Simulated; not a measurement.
**PdAu: symmetry broken, then relaxed and further scans**

Program: an electronic-structure code. Level of theory: DFT PBEsol, scalar-relativistic, plane waves, PAW. These are calculated values, not measurements.

## (1) The system as given

It takes space group R-3m (No. 166, trigonal). Conventional cell: a = 2.822 Å, b = 2.822 Å, c = 13.698 Å, α = 90.00°, β = 90.00°, γ = 120.00°. Around Pd (site symmetry -3m) lie 6 Au at 2.80 Å and 6 Pd at 2.82 Å. Around Au (site symmetry -3m) lie 6 Pd at 2.80 Å and 6 Au at 2.82 Å.

Coordinates:

```
Pd Au
1.0
     1.41095    0.81461    4.56601
    -1.41095    0.81461    4.56601
     0.00000   -1.62923    4.56601
Pd Au
1 1
Cartesian
  0.0000 0.0000 6.8490
  0.0000 0.0000 0.0000
```

It goes back to a database entry, which need not be the stable form.

It is the result of an earlier relaxation at this level (volume 15.74 Å³/atom; gap on the mesh: none (metal)).

## (2) The undisturbed cell

input.yaml

```yaml
crystal:
  lattice:
    - [1.4109537379, 0.8146145204, 4.5660059784]
    - [-1.4109537379, 0.8146145204, 4.5660059784]
    - [0.0, -1.6292290408, 4.5660059784]
  atoms:
    - { symbol: Pd, position: [0.5, 0.5, 0.5] }
    - { symbol: Au, position: [0.0, 0.0, 0.0] }
basis:
  ecutwfc: 420
kpoints:
  mp_grid: { grid: [12, 12, 12] }
hamiltonian:
  xc: pbesol
scf:
  occupations: { method: gaussian, width: 0.15 }
output:
  forces: true
  stress: true
  eigenvalues: true
```

Command:

```bash
dft run input.yaml --threads 1 --pin off --max-ram 2560MiB --backend cpu --events-out ev --progress --plain --runs-dir out
```

**Question.** How long does this run take on 1 thread of Intel Xeon Platinum 8259CL at 2.50GHz (Skylake/Cascade Lake), shared host, and how much memory does it need?

About 5.7 s, with a peak of 0.45 GiB.
